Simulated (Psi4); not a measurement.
# AlBrCl (SMILES [Cl][Al][Br]): levels of theory compared

Wanted: a comparison of 4 runs (UHF/STO-3G, UHF/3-21G, UM06-2X/STO-6G, UMS0/aug-cc-pVDZ-DK) of AlBrCl. 

The results are computed with Psi4 1.11.

4 further runs of the same task are left out: 2 for a known fault of the program, 1 that didn't finish, 1 set aside as unsound or not needed.

## (1) The system as given

AlBrCl: 3 atoms, total charge 0, spin state doublet. As SMILES, `[Cl][Al][Br]`. The shape is that of a PBE0-D4/def2-TZVP optimisation.

Bond lengths: Cl1–Al2 2.102 Å, Al2–Br3 2.266 Å. Angles: Cl1–Al2–Br3 118.9°.

## (2) Energy and forces at UHF/STO-3G (run 1)

File albrcl.json:

```json
{
 "schema_name": "qcschema_input",
 "schema_version": 1,
 "molecule": {
  "schema_name": "qcschema_molecule",
  "schema_version": 2,
  "symbols": ["Cl", "Al", "Br"],
  "geometry": [0.83129052, 3.32799668, 0.8010549, -1.2247315, 0.24812104, -0.63816051, 0.37246502, -3.69857197, -0.18783878],
  "molecular_charge": 0,
  "molecular_multiplicity": 2,
  "fix_symmetry": "c1",
  "fix_com": true,
  "fix_orientation": true
 },
 "driver": "gradient",
 "model": {
  "method": "hf",
  "basis": "STO-3G"
 },
 "keywords": {
  "reference": "uhf",
  "puream": true,
  "e_convergence": 1e-09,
  "d_convergence": 1e-08,
  "scf_type": "pk",
  "maxiter": 200
 }
}
```

Launch:

```console
$ psi4 --qcschema albrcl.json -n 1 --memory 1600MB
```

stdout:

```text
[...]
  Running in c1 symmetry.
[...]
  Nuclear repulsion =  245.578057802383796
[...]
  Multiplicity = 2
[...]
  Nalpha       = 33
  Nbeta        = 32
[...]
    Number of basis functions: 36
[...]
   @UHF iter   1: -3238.28423401535974   -2.35209e+00   7.48103e-03 DIIS/ADIIS
[...]
   @UHF iter  11: -3238.38358546152404   -4.09273e-12   5.98444e-09 DIIS
[...]
   @S^2 Observed:                7.548717501E-01
[...]
  @UHF Final Energy: -3238.38358546152404
   => Energetics <=
    Nuclear Repulsion Energy =            245.5780578023837961
    One-Electron Energy =               -5020.0196864145873406
    Two-Electron Energy =                1536.0580431506793957
    Total Energy =                      -3238.3835854615235803
  UHF NO Occupations:
  HONO-2 :   31  A 1.9997480
  HONO-1 :   32  A 1.9979729
[...]
 Multipole Moments:
 ------------------------------------------------------------------------------------
     Multipole            Electronic (a.u.)      Nuclear  (a.u.)        Total (a.u.)
 ------------------------------------------------------------------------------------
 L = 1.  Multiply by 2.5417464519 to convert [e a0] to [Debye]
 Dipole X            :        -12.6196791           11.2467050           -1.3729741
 Dipole Y            :         69.6879282          -69.6485019            0.0394263
 Dipole Z            :          0.5122128           -1.2525106           -0.7402979
 Magnitude           :                                                    1.5603375
[...]
  -Total Gradient:
     Atom            X                  Y                   Z
    ------   -----------------  -----------------  -----------------
       1       -0.002296827324     0.003749251584    -0.000850470401
       2       -0.002041970841     0.016227232029     0.000602026423
       3        0.004338798124    -0.019976483238     0.000248444021
[...]
```

The result, in JSON:

```text
{
 "driver": "gradient",
 "model": {
  "method": "hf",
  "basis": "STO-3G"
 },
 "success": true,
 "return_result": [-0.0022968273238134357, 0.0037492515838405682, -0.0008504704014637224, -0.002041970841482943, 0.01622723202853215, 0.0006020264234792294, 0.004338798124397518, -0.01997648323826698, 0.0002484440213866776],
 "properties": {
  "calcinfo_nbasis": 36,
  "calcinfo_nmo": 36,
  "calcinfo_nalpha": 33,
  "calcinfo_nbeta": 32,
  "calcinfo_natom": 3,
  "nuclear_repulsion_energy": 245.5780578023838,
  "return_energy": -3238.383585461524,
  "return_gradient": [-0.0022968273238134357, 0.0037492515838405682, -0.0008504704014637224, -0.002041970841482943, 0.01622723202853215, 0.0006020264234792294, 0.004338798124397518, -0.01997648323826698, 0.0002484440213866776],
  "scf_one_electron_energy": -5020.019686414587,
  "scf_two_electron_energy": 1536.0580431506794,
  "scf_dipole_moment": [-1.3729740790444769, 0.039426303478037994, -0.7402978762022647],
  "scf_total_energy": -3238.383585461524,
  "scf_total_gradient": [-0.0022968273238134357, 0.0037492515838405682, -0.0008504704014637224, -0.002041970841482943, 0.01622723202853215, 0.0006020264234792294, 0.004338798124397518, -0.01997648323826698, 0.0002484440213866776],
  "scf_iterations": 11
 }
}
```

Run time: 2.5 s. Hardware: 1 thread of AMD EPYC 7B13 (Zen 3), shared host; peak memory 0.2 GiB.

## (3) Energy and gradient at UHF/3-21G (run 2)

File albrcl.inp:

```
memory 1600 MB

molecule {
  0 2
  Cl     0.439900     1.761100     0.423900
  Al    -0.648100     0.131300    -0.337700
  Br     0.197100    -1.957200    -0.099400
  symmetry c1
  no_reorient
  no_com
}

set {
  reference uhf
  puream true
  e_convergence 1e-09
  d_convergence 1e-08
  scf_type pk
  maxiter 200
}

E = gradient('hf/3-21G')
```

Launch:

```console
$ psi4 -n 1 albrcl.inp albrcl.out
```

albrcl.out:

```text
[...]
  Running in c1 symmetry.
[...]
  Nuclear repulsion =  245.578057614561942
[...]
  Multiplicity = 2
[...]
  Nalpha       = 33
  Nbeta        = 32
[...]
    Number of basis functions: 48
[...]
   @UHF iter   1: -3257.93575278387198   -1.78015e+00   8.76378e-03 DIIS/ADIIS
[...]
   @UHF iter  12: -3258.04235044571988   -4.09273e-12   5.03895e-09 DIIS
[...]
   @S^2 Observed:                7.541753603E-01
[...]
  @UHF Final Energy: -3258.04235044571988
   => Energetics <=
    Nuclear Repulsion Energy =            245.5780576145619420
    One-Electron Energy =               -5028.5521740176482126
    Two-Electron Energy =                1524.9317659573666788
    Total Energy =                      -3258.0423504457198760
  UHF NO Occupations:
  HONO-2 :   31  A 1.9994831
  HONO-1 :   32  A 1.9986167
[...]
 Multipole Moments:
 ------------------------------------------------------------------------------------
     Multipole            Electronic (a.u.)      Nuclear  (a.u.)        Total (a.u.)
 ------------------------------------------------------------------------------------
 L = 1.  Multiply by 2.5417464519 to convert [e a0] to [Debye]
 Dipole X            :        -12.1930029           11.2467050           -0.9462978
 Dipole Y            :         69.5875450          -69.6485020           -0.0609569
 Dipole Z            :          0.7329906           -1.2525105           -0.5195199
 Magnitude           :                                                    1.0812475
[...]
  -Total Gradient:
     Atom            X                  Y                   Z
    ------   -----------------  -----------------  -----------------
       1       -0.018417492171    -0.028181586340    -0.012954662114
       2        0.026110035037     0.008410387879     0.015043188149
       3       -0.007692542876     0.019771198358    -0.002088526010
[...]
```

Run time: 2.8 s. Hardware: 1 thread of AMD EPYC 7B13 (Zen 3), shared host; peak memory 0.2 GiB.

Run 3 isn't shown in full; the table further down has it.

## (4) Energy and one-electron properties at UMS0/aug-cc-pVDZ-DK (DKH2, density fitting) (run 4)

File job.py:

```python
import psi4

psi4.set_memory('1600 MB')
psi4.set_num_threads(1)
psi4.core.set_output_file('psi4.out', False)

m = psi4.geometry("""
0 2
Cl     0.83129052     3.32799668     0.80105490
Al    -1.22473150     0.24812104    -0.63816051
Br     0.37246502    -3.69857197    -0.18783878
units bohr
symmetry c1
""")

options = {'basis': 'aug-cc-pVDZ-DK', 'reference': 'uks', 'scf_type': 'df', 'relativistic': 'dkh', 'dkh_order': 2}
psi4.set_options(options)

result, w = psi4.energy('ms0', molecule=m, return_wfn=True)
psi4.oeprop(w, 'NO_OCCUPATIONS', 'QUADRUPOLE')
print(f'ms0 energy: {result:.10f} Eh')
```

Launch:

```console
$ python job.py
```

psi4.out:

```text
[...]
  Running in c1 symmetry.
[...]
  Nuclear repulsion =  245.578057802383796
[...]
  Multiplicity = 2
[...]
  Nalpha       = 33
  Nbeta        = 32
[...]
    Number of basis functions: 90
[...]
   @DF-UKS iter   1: -3310.23285552008156   -1.30862e+00   9.13733e-03 DIIS/ADIIS
[...]
   @DF-UKS iter  10: -3310.50244101667840   -1.82640e-08   3.42835e-07 DIIS
[...]
   @S^2 Observed:                7.534601499E-01
[...]
  @DF-UKS Final Energy: -3310.50244101667840
   => Energetics <=
    Nuclear Repulsion Energy =            245.5780578023837961
    One-Electron Energy =               -5087.6119162823188162
    Two-Electron Energy =                1671.5091190241296317
    DFT Exchange-Correlation Energy =    -139.9777015608734416
    Empirical Dispersion Energy =           0.0000000000000000
    VV10 Nonlocal Energy =                  0.0000000000000000
    Total Energy =                      -3310.5024410166784037
[...]
 Multipole Moments:
 ------------------------------------------------------------------------------------
     Multipole            Electronic (a.u.)      Nuclear  (a.u.)        Total (a.u.)
 ------------------------------------------------------------------------------------
 L = 1.  Multiply by 2.5417464519 to convert [e a0] to [Debye]
 Dipole X            :         -0.3969283           -0.1342172           -0.5311455
 Dipole Y            :         -8.2462462            8.2814598            0.0352136
 Dipole Z            :          0.0000000           -0.0000000            0.0000000
 Magnitude           :                                                    0.5323115
 L = 2.  Multiply by 1.3450342976 to convert [e a0^2] to [Debye ang]
 Quadrupole XX       :        -78.2869397           46.4846403          -31.8022994
 Quadrupole XY       :        -39.2084218           37.7954640           -1.4129578
[...]
```

Standard output:

```text
ms0 energy: -3310.5024410167 Eh
```

It took 13 s on 1 thread of AMD EPYC 7B13 (Zen 3), shared host; peak memory 0.7 GiB.

## (5) Overview of the runs

```csv
run,level,task,integrals,energy (Eh),dipole moment (D),HOMO energy (eV),LUMO energy (eV),wall time
1,UHF/STO-3G,gradient,pk,-3238.383585,3.97,-6.44,4.42,2.5 s
2,UHF/3-21G,gradient,pk,-3258.042350,2.75,-9.34,-0.41,2.8 s
3,UM06-2X/STO-6G (density fitting),energy,df,-3261.189983,3.68,-4.65,1.10,6.6 s
4,"UMS0/aug-cc-pVDZ-DK (DKH2, density fitting)",properties,df,-3310.502441,1.35,-6.02,-3.80,13 s
```

## (6) What came out

| quantity | value |
| --- | --- |
| run 4: total energy | -3310.50244 Eh |
| run 4: dipole moment | 1.35 D |
| run 4: HOMO energy (highest over α and β) | -6.02 eV |
| run 4: LUMO energy (lowest over α and β) | -3.80 eV |
| run 4: ⟨S²⟩ | 0.753 |

What this shows: The dipole moment (its size) runs from 1.35 D (UMS0/aug-cc-pVDZ-DK) to 3.97 D (UHF/STO-3G). The two ends differ in method and basis and Hamiltonian. Totals of different functionals can't be ranked against each other. Some runs of one species differ in core potentials or relativity; totals across that change don't compare. In runs 1, 3 the basis is minimal, so the values are rough. All runs together took 24 s, the longest 13 s.
